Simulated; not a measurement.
**The first electron to leave Cf**

One table from this session's results is given with a row withheld; the runs are named, their logs left out.

Method: Dirac Kohn-Sham, BLYP, spin-unpolarised, spherical densities, finite nucleus. Code: a radial shooting solver on a logarithmic mesh, Libxc functionals.

5 further runs of the same task are left out: 1 that didn't finish, 4 set aside as unsound or not needed.

### What is computed

- element: californium (Z = 98)
- charge: 0
- electrons: 98
- configuration: [Rn] 5f(5/2: 6, 7/2: 4) 7s2
- nuclear rms radius: 5.8435 fm

A shell typed twice in an input gives the lower j, then the higher j.

The first run:

Input:

```text
Z 98
configuration [Rn] 5f6 5f4 7s2
relativity Dirac
functional b88,lyp
spin unpolarised
j_filling energy
nucleus finite rms 5.8435 fm
c 137.035999084
```

Steps of the session up to this table: The parent, Cf.

One of the session's tables, all rows but one given; the rest of the session is left out.

It belongs to the step «The parent, Cf». Radial moments (bohr):

```
level     <r>  outermost maximum (interpolated)  90 % within  nodes
5d3/2       ?                                 ?            ?      ?
5d5/2  0.7862                             0.715         1.14      2
6s1/2   1.307                              1.19         1.86      5
6p1/2   1.463                              1.29         2.12      4
6p3/2   1.749                              1.51         2.56      4
5f5/2   1.188                             0.864         1.93      1
7s1/2   3.939                              3.27         5.86      6
5f7/2   1.245                             0.883         2.05      1
```

**Question.** Estimate the row for 5d3/2.

**Answer.** <r>: 0.7582; outermost maximum (interpolated): 0.691; 90 % within: 1.10; nodes: 2. In the column «<r>» it is the lowest.

Limits of these values: Spin polarisation and multiplet splitting are left out, so open shells lie too high by an amount that depends on their filling.

Cost: 8 timed runs behind this needed 0.18 to 3.9 s of wall time each (median 0.19 s), on one thread (processor not recorded).
